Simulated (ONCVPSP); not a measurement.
# Oxygen: generating and testing an ONCV potential

Do these settings give a usable potential? It is generated, then checked for transferability, scattering, ghosts and hardness.

The numbers are computed with ONCVPSP 4.0.1.1 (patched build) (PBE, scalar-relativistic, spin-unpolarised reference atom).

## (1) Starting point

The settings as typed:

| Property | Result |
| --- | --- |
| element | oxygen (O, Z = 8) |
| type | optimised norm-conserving Vanderbilt (ONCV) |
| frozen core | [He] |
| valence charge | 6 |
| reference configuration | 2s2 2p3.5 (charge +0.5) |
| partial waves | 2s: rc 0.95 bohr, ncon 5, nbas 8, qcut 8 1/bohr, 1 projector; 2p: rc 2.05 bohr, ncon 3, nbas 7, qcut 8 1/bohr, 2 projectors, debl 0.3 Ha; d scattering state at 0.17 Ha: rc 1.70 bohr, ncon 5, nbas 8, qcut 5.5 1/bohr, 2 projectors, debl 2.7 Ha |
| local potential | polynomial inside 0.80 bohr (lpopt 5, dvloc0 0 Ha) |
| core correction | not asked for |

The nodes and maxima of the atom's own shells, from an earlier all-electron run, set the scale for the radii.

All-electron outer shells of the reference configuration (PBE, scalar-relativistic, ld1.x):

```
shell  level (eV)  outermost node (bohr)  outermost maximum (bohr)
   1s     -523.43                      –                      0.13
   2s      -31.39                   0.28                      0.87
   2p      -16.28                      –                      0.81
```

## (2) The generation run

File O.dat:

```
# ATOM AND REFERENCE CONFIGURATION
# atsym  z   nc   nv     iexc    psfile
  O 8.00    1    2        4      upf
#
#   n    l    f
    1    0    2.00
    2    0    2.00
    2    1    3.50
#
# PSEUDOPOTENTIAL AND OPTIMIZATION
# lmax
    2
#
#   l,   rc,      ep,       ncon, nbas, qcut
    0    0.95    0.00    5    8    8.00
    1    2.05    0.00    3    7    8.00
    2    1.70    0.17    5    8    5.50
#
# LOCAL POTENTIAL
# lloc, lpopt,  rc(5),   dvloc0
    4    5    0.80    0.00
#
# VANDERBILT-KLEINMAN-BYLANDER PROJECTORs
# l, nproj, debl
    0    1    3.60
    1    2    0.30
    2    2    2.70
#
# MODEL CORE CHARGE
# icmod, fcfact, rcfact
    0    0.00    0.00
#
# LOG DERIVATIVE ANALYSIS
# epsh1, epsh2, depsh
   -3.00    5.00    0.02
#
# OUTPUT GRID
# rlmax, drl
    6.00    0.01
#
# TEST CONFIGURATIONS
# ncnf
    4
# nvcnf
#   n    l    f
    2
    2    0    2.00
    2    1    4.00
#
    2
    2    0    2.00
    2    1    3.00
#
    2
    2    0    2.00
    2    1    2.00
#
    2
    2    0    2.00
    2    1    1.00
#
```

Run with:

```sh
oncvpsp.x < O.dat > O.out
```

The output, O.out (without the consistency checks and plot data):

```text
ONCVPSP  (Optimized Norm-Conservinng Vanderbilt PSeudopotential)
scalar-relativistic version 4.0.1.1, modified

#   n    l    f        energy (Ha)
    1    0    2.00    -1.9235576E+01
    2    0    2.00    -1.1536335E+00
    2    1    3.50    -5.9818768E-01

Reference configufation results
  iterations    20
  all-electron total energy (Ha)   -7.47708363D+01

Begin loop to  construct optimized pseudo wave functions
and semi-local pseudopoentials for all angular momenta

Calculating optimized projector #   1

 for l=   0

    Fraction of norm inside rc  0.426702
    Optimizing pswf for qcut=   7.98 a_B^-1,  ecut=  31.83 Ha
    Residual kinetic energy error=  3.42D-03 Ha

    Energy error per electron        Cutoff
         Ha          eV             Ha
         0.01000     0.27211       25.48
         0.00100     0.02721       67.05
         0.00010     0.00272      160.35
         0.00001     0.00027      189.66

WARNING wellstate: negative energy specified for n= 3 l=  1
WARNING scattering state with energy  0.25000000
WARNING will be used for the first projector

   Wellstate for l =  1  n =  3
     eigenvalue =   0.2500
     asymptotic potential =   0.7500
     half-point radius =  4.0971

Calculating optimized projector #   1

 for l=   1

    Fraction of norm inside rc  0.903622
    Optimizing pswf for qcut=   8.01 a_B^-1,  ecut=  32.06 Ha
    Residual kinetic energy error=  1.81D-08 Ha

    Energy error per electron        Cutoff
         Ha          eV             Ha
         0.01000     0.27211       15.36
         0.00100     0.02721       19.70
         0.00010     0.00272       23.25
         0.00001     0.00027       26.07

Calculating optimized projector #   2

 for l=   1

    Fraction of norm inside rc  0.141434
    Optimizing pswf for qcut=   8.01 a_B^-1,  ecut=  32.06 Ha
    Residual kinetic energy error=  3.41D-08 Ha

    Energy error per electron        Cutoff
         Ha          eV             Ha
         0.01000     0.27211       14.16
         0.00100     0.02721       19.12
         0.00010     0.00272       23.10
         0.00001     0.00027       26.21

   Wellstate for l =  2  n =  3
     eigenvalue =   0.1700
     asymptotic potential =   0.6700
     half-point radius =  7.2691

   Wellstate for l =  2  n =  5
     eigenvalue =   2.8700
     asymptotic potential =   3.3700
     half-point radius =  3.7149

Calculating optimized projector #   1

 for l=   2

    Fraction of norm inside rc  0.018254
    Optimizing pswf for qcut=   5.49 a_B^-1,  ecut=  15.09 Ha
    Residual kinetic energy error=  2.18D-05 Ha

    Energy error per electron        Cutoff
         Ha          eV             Ha
         0.01000     0.27211        1.65
         0.00100     0.02721        5.53
         0.00010     0.00272       11.23
         0.00001     0.00027       17.85

Calculating optimized projector #   2

 for l=   2

    Fraction of norm inside rc  0.161319
    Optimizing pswf for qcut=   5.49 a_B^-1,  ecut=  15.09 Ha
    Residual kinetic energy error=  4.57D-03 Ha

    Energy error per electron        Cutoff
         Ha          eV             Ha
         0.01000     0.27211       12.94
         0.00100     0.02721       18.91
         0.00010     0.00272       40.68
         0.00001     0.00027       79.29

Construct Vanderbilt / Kleinmman-Bylander projectors

B matrix Hermiticity error, ll=   1
   1   2    3.2741E-05

  Orthonormal projector coefficients -1.6540E+00 -1.2342E+00

B matrix Hermiticity error, ll=   2
   1   2   -1.7750E-05

  Orthonormal projector coefficients -7.6347E+00 -2.5962E+00

Pseudoatom total energy  -15.205875

Diagnostic tests using Vanderbilt-Kleinman-Bylander pseudopotentials
  1 or more projectors used as specified by nproj input data

   l    rcore       rmatch      e in        delta e   norm test  slope test

   0   0.9502639   0.9791160  -1.1536335  -0.0000194   0.9999980   1.0000427

   1   2.0558137   2.1182327  -0.5981877  -0.0000007   1.0000360   1.0000389
   1   2.0558137   2.1182327   0.2500000  -0.0000025   1.0000669   1.0000669

   2   1.7078368   1.7596904   0.1700000   0.0000055   1.0000277   1.0000277
   2   1.7078368   1.7596904   2.8700000  -0.0000049   1.0002124   1.0002124

 Testing for bound ghosts
   n   l    E NL Schr. Eq   E Basis Diag.   E Cutoff

   1   0       -1.153653       -1.130326    206.98

   2   1       -0.598188       -0.598121     52.76

   3   2       -0.014500        0.303057    116.95

 Testing for highly-localized positive-energy ghosts
       l    <radius>/rc     E Basis Diag.   E Cutoff

Test configuration 0

   n   l     f        eae           eps        diff
   1   0  2.0000  -19.23557616
   2   0  2.0000   -1.15363347   -1.15365291   -1.94D-05
   2   1  3.5000   -0.59818768   -0.59818837   -6.89D-07

    Total energies and differences
      AE_ref= -7.47708363D+01  AE_tst= -7.47708363D+01  dif=  0.00D+00
      PS_ref= -1.52058748D+01  PS_tst= -1.52058748D+01  dif=  2.49D-14
      PSP excitation error= -2.49D-14

Test configuration 1

   n   l     f        eae           eps        diff
   1   0  2.0000  -18.91476935
   2   0  2.0000   -0.88057190   -0.87991008    6.62D-04
   2   1  4.0000   -0.33186936   -0.33378233   -1.91D-03

    Total energies and differences
      AE_ref= -7.47708363D+01  AE_tst= -7.50018258D+01  dif= -2.31D-01
      PS_ref= -1.52058748D+01  PS_tst= -1.54374789D+01  dif= -2.32D-01
      PSP excitation error=  6.15D-04

Test configuration 2

   n   l     f        eae           eps        diff
   1   0  2.0000  -19.60819054
   2   0  2.0000   -1.45761465   -1.45658165    1.03D-03
   2   1  3.0000   -0.89851879   -0.89299936    5.52D-03

    Total energies and differences
      AE_ref= -7.47708363D+01  AE_tst= -7.43980121D+01  dif=  3.73D-01
      PS_ref= -1.52058748D+01  PS_tst= -1.48342370D+01  dif=  3.72D-01
      PSP excitation error=  1.19D-03

Test configuration 3

   n   l     f        eae           eps        diff
   1   0  2.0000  -20.49678569
   2   0  2.0000   -2.14418580   -2.13272440    1.15D-02
   2   1  2.0000   -1.58911092   -1.55675229    3.24D-02

    Total energies and differences
      AE_ref= -7.47708363D+01  AE_tst= -7.31637494D+01  dif=  1.61D+00
      PS_ref= -1.52058748D+01  PS_tst= -1.36168487D+01  dif=  1.59D+00
      PSP excitation error=  1.81D-02

Test configuration 4

   n   l     f        eae           eps        diff
   1   0  2.0000  -21.56493167
   2   0  2.0000   -2.92121457   -2.88335965    3.79D-02
   2   1  1.0000   -2.38713604   -2.29922048    8.79D-02

    Total energies and differences
      AE_ref= -7.47708363D+01  AE_tst= -7.11841145D+01  dif=  3.59D+00
      PS_ref= -1.52058748D+01  PS_tst= -1.16945324D+01  dif=  3.51D+00
      PSP excitation error=  7.54D-02
```

Wall time 3.2 s (1 thread of Neoverse-N1, shared host).

The projector energies used in the p channel were -0.598, 0.250 Ha; the program set a typed value aside.

All-electron and pseudo partial waves u(r) = r·R(r), from the program's wave files:

```
r (bohr)    2s AE   2s PS
   0.103  -0.4300  0.0989
   0.205  -0.2347  0.2187
   0.308   0.1100  0.3600
   0.410   0.4285  0.5155
   0.513   0.6756  0.6838
   0.615   0.8403  0.8339
   0.718   0.9354  0.9334
   0.820   0.9738  0.9738
   0.923   0.9716  0.9716
   1.025   0.9412  0.9412
   1.128   0.8920  0.8920
   1.230   0.8325  0.8325
   1.332   0.7675  0.7675
   1.435   0.7001  0.7002
   1.538   0.6338  0.6338
   1.640   0.5707  0.5707
   1.743   0.5107  0.5107
   1.845   0.4555  0.4555
   1.948   0.4044  0.4044
   2.050   0.3584  0.3584
   2.153   0.3165  0.3165
   2.255   0.2792  0.2792
   2.358   0.2455  0.2455
   2.460   0.2158  0.2158
   2.562   0.1894  0.1894
   2.665   0.1658  0.1658
```

## (3) Transferability, from the output's test configurations

Excitation and ionisation energies from 2s2 2p3.5, with the error of the potential.

```csv
valence configuration,charge,ΔE all-electron (eV),error AE − PS (meV)
2s2 2p4,0,-6.286,+17
2s2 2p3,+1,10.145,+32
2s2 2p2,+2,43.732,+493
2s2 2p1,+3,97.600,+2052
```

## (4) Scattering by logarithmic derivatives

Taken from the files of the generation run. The phase is arctan(r·R′/R) of the radial function R, unwrapped, with energies in Ha. A pole is an energy at which the radial function vanishes at the test radius. The pseudo phase is shifted by a multiple of π to meet the all-electron one at the reference energy. Levels narrower than the energy grid can be missing from the poles. The last column is the largest difference on the grid between −0.5 and +0.5 Ha.

| channel | radius (bohr) | reference (Ha) | poles AE | poles PS | window around the reference with phases within 0.05 rad (Ha) | largest difference near zero (rad) |
| --- | --- | --- | --- | --- | --- | --- |
| s | 0.96 | -1.15 | 3.98 | 3.67 | the whole range | 0.002 |
| p | 2.08 | -0.60 | -0.39, 3.16 | -0.39, 3.17 | the whole range | 0.000 |
| d | 1.73 | 0.17 | 3.33 | 3.33 | the whole range | 0.000 |

Phases (rad) along the scan:

```
E (Ha)    s AE    s PS    p AE    p PS
 -2.98   0.038   0.032   1.308   1.308
 -2.54  -0.224  -0.228   1.275   1.275
 -2.10  -0.481  -0.483   1.225   1.225
 -1.66  -0.703  -0.704   1.138   1.138
 -1.22  -0.882  -0.882   0.922   0.922
 -0.78  -1.022  -1.022  -0.420  -0.420
 -0.34  -1.130  -1.131  -1.625  -1.625
  0.10  -1.216  -1.218  -1.952  -1.952
  0.54  -1.285  -1.288  -2.453  -2.453
  0.98  -1.341  -1.345  -3.597  -3.598
  1.42  -1.389  -1.394  -4.247  -4.247
  1.86  -1.429  -1.436  -4.473  -4.473
  2.30  -1.465  -1.473  -4.586  -4.586
  2.74  -1.496  -1.507  -4.658  -4.658
  3.18  -1.524  -1.538  -4.715  -4.714
  3.62  -1.550  -1.567  -4.768  -4.766
  4.06  -1.575  -1.596  -4.828  -4.824
  4.50  -1.598  -1.624  -4.914  -4.904
  4.94  -1.621  -1.653  -5.081  -5.050
```

## (5) Convergence and ghost test

Read off the output, the cutoffs (Ha) at which the residual kinetic energy of the hardest occupied pseudo-wave falls to 1 and 0.1 mHa per electron: 67 Ha and 160 Ha.

The program's own ghost test: no bound ghost flagged; no localised positive-energy state flagged.

Cutoff (Ha) at which the first wave of each channel reaches a given error (Ha per electron):

| error | s | p | d |
| --- | --- | --- | --- |
| 1.0e-02 | 25.5 | 15.4 | 1.6 |
| 3.2e-03 | 32.6 | 17.7 | 3.2 |
| 1.0e-03 | 67.0 | 19.7 | 5.5 |
| 3.2e-04 | 137.6 | 21.6 | 8.3 |
| 1.0e-04 | 160.4 | 23.3 | 11.2 |
| 3.2e-05 | 176.5 | 24.8 | 14.1 |
| 1.0e-05 | 189.7 | 26.1 | 17.9 |

## (6) Results

| quantity | value |
| --- | --- |
| cutoffs for 1 and 0.1 mHa per electron, occupied waves | 67 Ha and 160 Ha |
| bound ghosts | none found |
| GHOST(+) flags | none at low energy |
| largest test error (AE − PS) | +2052 meV, for 2s2 2p1 |
| largest phase difference near zero energy, channels read | 0.002 rad |
| projector energies reset by the program | p: -0.598, 0.250 Ha |

What this shows: By total energies transferability is poor: the largest error is 2052 meV on 97.6 eV, for 2s2 2p1. That test lies far up in energy; among those under 40 eV, nearer to bonding, the largest error is 32 meV. By its cutoff, 67 Ha for the looser tolerance, it is very hard. At the looser tolerance the 2s wave is the slowest; 2p needs 20 Ha. No bound ghost shows below the valence levels. Near zero energy the phases of the channels with partial waves agree within 0.002 rad. All of this concerns the isolated atom, not yet a solid.
